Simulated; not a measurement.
# One shape, several levels: singlet InHCl+

Wanted: a comparison of 6 runs (B3LYP/STO-3G, CAM-B3LYP/STO-3G, PBE0/STO-3G, SVWN5/STO-3G, RPA@PBE/STO-3G, CCSDT(Q)/STO-3G) of singlet InHCl+. 

Program for the calculation: unnamed code.

69 further runs of the same task are left out: 6 that didn't finish, 63 set aside as unsound or not needed.

**1. The molecule**

The species is InHCl+ (3 atoms), meant as a singlet with charge +1. As SMILES of the parent species, `[Cl][InH]`. The shape is that of a PBE0-D4/def2-TZVP optimisation. That shape belongs to the parent species and isn't relaxed for this state.

Bond lengths: Cl1–In2 2.365 Å, In2–H3 1.773 Å. Angles: Cl1–In2–H3 115.3°.

**2. A single-point energy at B3LYP/STO-3G (run 1)**

input.yaml reads:

```yaml
crystal:
  periodic: [false, false, false]
  atoms:
    - {symbol: Cl, position_ang: [-1.649800, 0.396800, -0.867400]}
    - {symbol: In, position_ang: [0.409500, 0.542400, 0.286100]}
    - {symbol: H, position_ang: [1.229400, -1.003900, 0.568100]}
basis:
  gaussian:
    orbitals: STO-3G
total_charge: 1
magnetization:
  spin_polarized: false
hamiltonian:
  xc: {name: B3LYP}
accuracy: high
```

The run is started by

```
$ dft run input.yaml --threads 1 --pin off --max-ram 2610MiB --events-out events.jsonl --progress --plain --runs-dir runs
```

Output:

```text
Warning: RAYON_NUM_THREADS=1 ignored (pool sized by the plan → 1); use --threads N
Functional definition: B3LYP
  name "B3LYP"
  parameter a0 = 0.2
  parameter ax = 0.72
  parameter ac = 0.81
  exchange = (1 - a0 - ax)*slater_x + ax*b88_x + a0*exact_x
  correlation = (1 - ac)*vwn_rpa_c + ac*lyp_c
662 factors; integrals over basis functions are off by at most 8.9e-9 eV
mean field evaluation 1: about -167085.2517 eV, gradient 2.2e1 eV
mean field evaluation 2: about -167025.3094 eV, gradient 1.1e2 eV
mean field evaluation 4: about -167089.5176 eV, gradient 2.7e0 eV
mean field evaluation 8: about -167089.5509 eV, gradient 4.9e-2 eV
mean field evaluation 16: about -167089.5509 eV, gradient 6.6e-8 eV
mean field -167089.55094722 eV, -6140.4277399448 hartree, gradient 6.8e-8 eV, S^2 0.000000; 0 other end points of the search recorded, 0 dependent functions left out
reference -167089.55097399 eV, -6140.4277409286 hartree; 33, 33 occupied and 4, 4 virtual orbitals, 662 factors
Total energy: -167089.55097399 eV, -6140.4277409286 hartree
```

Run time: 1.9 s. Hardware: 1 thread of Arm Neoverse V1, shared host; peak memory 0.12 GiB.

**3. A single-point energy at CAM-B3LYP/STO-3G (run 2)**

input.yaml, as its differences from that of step 2:

```diff
@@ -7,9 +7,5 @@
 basis:
-  gaussian:
-    orbitals: STO-3G
+  gaussian: {orbitals: STO-3G}
 total_charge: 1
-magnetization:
-  spin_polarized: false
-hamiltonian:
-  xc: {name: B3LYP}
+hamiltonian: {xc: {name: CAM-B3LYP}}
 accuracy: high
```

The run is started by

```
$ dft run input.yaml --threads 1 --pin off --max-ram 2610MiB --events-out events.jsonl --progress --plain --runs-dir runs
```

Output:

```text
Warning: RAYON_NUM_THREADS=1 ignored (pool sized by the plan → 1); use --threads N
Functional definition: CAM-B3LYP
  name "CAM-B3LYP"
  parameter alpha = 0.19
  parameter beta = 0.46
  parameter omega = 0.33/bohr
[... 1 set-up line as earlier in the session ...]
  exchange = (1 - alpha - beta)*b88_x + beta*b88_x_sr(omega) + alpha*exact_x + beta*exact_x_lr(omega)
  correlation = (1 - ac)*vwn5_c + ac*lyp_c
662 factors; integrals over basis functions are off by at most 8.9e-9 eV
147 factors; integrals over basis functions are off by at most 9.1e-10 eV
mean field evaluation 1: about -167090.7450 eV, gradient 1.9e1 eV
mean field evaluation 2: about -167085.1206 eV, gradient 4.5e1 eV
mean field evaluation 4: about -167094.1576 eV, gradient 4.9e-1 eV
mean field evaluation 8: about -167094.1416 eV, gradient 1.7e-2 eV
mean field evaluation 16: about -167094.1416 eV, gradient 2.7e-6 eV
mean field -167094.14157837 eV, -6140.5964425280 hartree, gradient 7.0e-8 eV, S^2 0.000000; 0 other end points of the search recorded, 0 dependent functions left out
reference -167094.14159138 eV, -6140.5964430063 hartree; 33, 33 occupied and 4, 4 virtual orbitals, 662 factors
Total energy: -167094.14159138 eV, -6140.5964430063 hartree
```

Wall time 2.2 s (1 thread of Arm Neoverse V1, shared host); peak memory 0.12 GiB.

**4. The energy at PBE0/STO-3G (run 3)**

molecule.yaml reads:

```yaml
crystal:
  periodic: [false, false, false]
  atoms:
    - symbol: Cl
      position_ang: [-1.649800, 0.396800, -0.867400]
    - symbol: In
      position_ang: [0.409500, 0.542400, 0.286100]
    - symbol: H
      position_ang: [1.229400, -1.003900, 0.568100]
basis:
  gaussian: {orbitals: STO-3G}
total_charge: 1
hamiltonian: {xc: {name: PBE0}}
accuracy: high
```

The run is started by

```
$ dft run molecule.yaml --threads 1 --pin off --max-ram 2610MiB --events-out events.jsonl --progress --plain --runs-dir runs
```

Output:

```text
Warning: RAYON_NUM_THREADS=1 ignored (pool sized by the plan → 1); use --threads N
Functional definition: PBE0
  name "PBE0"
  parameter a = 0.25
  parameter kappa = 0.804
  parameter beta = 0.06672455060314922
  exchange = (1 - a)*pbe_x(kappa = kappa, mu = beta*pi^2/3) + a*exact_x
  correlation = pbe_c(beta = beta)
662 factors; integrals over basis functions are off by at most 8.9e-9 eV
mean field evaluation 1: about -167075.0520 eV, gradient 2.0e1 eV
mean field evaluation 2: about -167034.8453 eV, gradient 9.7e1 eV
mean field evaluation 4: about -167078.7656 eV, gradient 1.5e0 eV
mean field evaluation 8: about -167078.7663 eV, gradient 3.3e-2 eV
mean field evaluation 16: about -167078.7664 eV, gradient 1.5e-7 eV
mean field -167078.76635714 eV, -6140.0314135696 hartree, gradient 5.4e-9 eV, S^2 0.000000; 0 other end points of the search recorded, 0 dependent functions left out
reference -167078.76635849 eV, -6140.0314136193 hartree; 33, 33 occupied and 4, 4 virtual orbitals, 662 factors
Total energy: -167078.76635849 eV, -6140.0314136193 hartree
```

Wall time 2 s (1 thread of Arm Neoverse V1, shared host); peak memory 0.12 GiB.

Runs 4 to 5 aren't shown in full; the table further down has their settings and results.

**5. The energy at CCSDT(Q)/STO-3G (run 6)**

input.yaml, as its differences from that of step 3:

```diff
@@ -7,5 +7,10 @@
 basis:
-  gaussian: {orbitals: STO-3G}
+  gaussian:
+    orbitals: STO-3G
 total_charge: 1
-hamiltonian: {xc: {name: CAM-B3LYP}}
+correlation:
+  method: ccsdt_q
+  frozen_orbitals: {Cl: 5, H: 0, In: 18}
 accuracy: high
+scf:
+  omitted_lower_state_checks: [cluster_reference, increment]
```

The run is started by

```
$ dft run input.yaml --threads 1 --pin off --max-ram 2610MiB --events-out events.jsonl --progress --plain --runs-dir runs
```

Output:

```text
Warning: RAYON_NUM_THREADS=1 ignored (pool sized by the plan → 1); use --threads N
Functional definition: HF
  name "HF"
  exchange = exact_x
  correlation = 0
these checks for a lower state are left out or cut short: cluster_reference, increment
662 factors; integrals over basis functions are off by at most 8.9e-9 eV
mean field evaluation 1: about -167017.4961 eV, gradient 1.6e1 eV
mean field evaluation 2: about -167017.5161 eV, gradient 1.6e1 eV
mean field evaluation 4: about -167020.1288 eV, gradient 1.1e0 eV
mean field evaluation 8: about -167020.1407 eV, gradient 1.9e-3 eV
mean field -167020.14068374 eV, -6137.8769598099 hartree, gradient 3.3e-8 eV, S^2 0.000000; 0 other end points of the search recorded, 0 dependent functions left out
23 core orbitals not correlated: weight in the atoms' cores, before any rotation towards them, 1.000 or more for the frozen orbitals, at most 0.000 for the correlated occupied ones
reference -167020.14068374 eV, -6137.8769598099 hartree; 10, 10 occupied and 4, 4 virtual orbitals, 662 factors
second order -0.88021917 eV of doubles, -0.00000000 eV of singles
cycle   1  -1.07154886 eV  change   -1.9e-1 eV  update   8.7e-2
cycle   2  -1.23309265 eV  change   -1.6e-1 eV  update   4.6e-2
cycle   3  -1.34873446 eV  change   -1.2e-1 eV  update   3.4e-2
cycle   4  -1.35929460 eV  change   -1.1e-2 eV  update   1.0e-2
cycle   5  -1.36128603 eV  change   -2.0e-3 eV  update   7.3e-3
cycle   6  -1.36262186 eV  change   -1.3e-3 eV  update   2.5e-3
cycle   7  -1.36309914 eV  change   -4.8e-4 eV  update   1.5e-3
cycle   8  -1.36223709 eV  change    8.6e-4 eV  update   6.9e-4
cycle   9  -1.36241708 eV  change   -1.8e-4 eV  update   3.7e-4
cycle  10  -1.36263473 eV  change   -2.2e-4 eV  update   1.3e-4
cycle  11  -1.36257303 eV  change    6.2e-5 eV  update   6.4e-5
cycle  12  -1.36256456 eV  change    8.5e-6 eV  update   3.0e-5
cycle  13  -1.36252821 eV  change    3.6e-5 eV  update   1.3e-5
cycle  14  -1.36252391 eV  change    4.3e-6 eV  update   6.3e-6
cycle  15  -1.36252529 eV  change   -1.4e-6 eV  update   2.7e-6
cycle  16  -1.36252678 eV  change   -1.5e-6 eV  update   9.5e-7
cycle  17  -1.36252710 eV  change   -3.3e-7 eV  update   5.6e-7
cycle  18  -1.36252703 eV  change    6.9e-8 eV  update   2.8e-7
cycle  19  -1.36252694 eV  change    9.7e-8 eV  update   1.3e-7
cycle  20  -1.36252680 eV  change    1.4e-7 eV  update   6.7e-8
cycle  21  -1.36252675 eV  change    4.8e-8 eV  update   3.7e-8
cycle  22  -1.36252651 eV  change    2.5e-7 eV  update   1.0e-7
cycle  23  -1.36252643 eV  change    7.4e-8 eV  update   4.4e-8
cycle  24  -1.36252641 eV  change    2.4e-8 eV  update   2.2e-8
cycle  25  -1.36252641 eV  change   -3.8e-9 eV  update   1.2e-8
cycle  26  -1.36252641 eV  change   -2.4e-9 eV  update   5.4e-9
cycle  27  -1.36252641 eV  change  -6.3e-10 eV  update   1.5e-9
perturbative correction -0.00489450 eV, -0.0001798697 hartree
Total energy: -167021.50810465 eV, -6137.9272116017 hartree
Checks for a lower state left out: cluster_reference, increment
```

Run time: 1.4 s. Hardware: 1 thread of Arm Neoverse V1, shared host; peak memory 0.11 GiB.

**6. The series**

| run | level | frozen core orbitals | energy (Eh) | wall time |
| --- | --- | --- | --- | --- |
| 1 | B3LYP/STO-3G | – | -6140.427741 | 1.9 s |
| 2 | CAM-B3LYP/STO-3G | – | -6140.596443 | 2.2 s |
| 3 | PBE0/STO-3G | – | -6140.031414 | 2 s |
| 4 | SVWN5/STO-3G | – | -6133.283276 | 1.3 s |
| 5 | RPA@PBE/STO-3G | 23 | -6137.949137 | 2.7 s |
| 6 | CCSDT(Q)/STO-3G | 23 | -6137.927212 | 1.4 s |

**7. What came out**

| quantity | value |
| --- | --- |
| run 6: total energy | -6137.92721 Eh |
| run 6: correlation energy (23 core orbitals frozen) | -50.3 mEh |
| run 6: T1 diagnostic | 0.020 |

**Reading.** Totals of different functionals can't be ranked against each other. In runs 1, 2, 3, 4, 5, 6 the basis is minimal, so the values are rough. In runs 1, 2, 3, 4, 5, 6 relativity is left out where basis or elements ask for it. All runs together took 12 s, the longest 2.7 s.
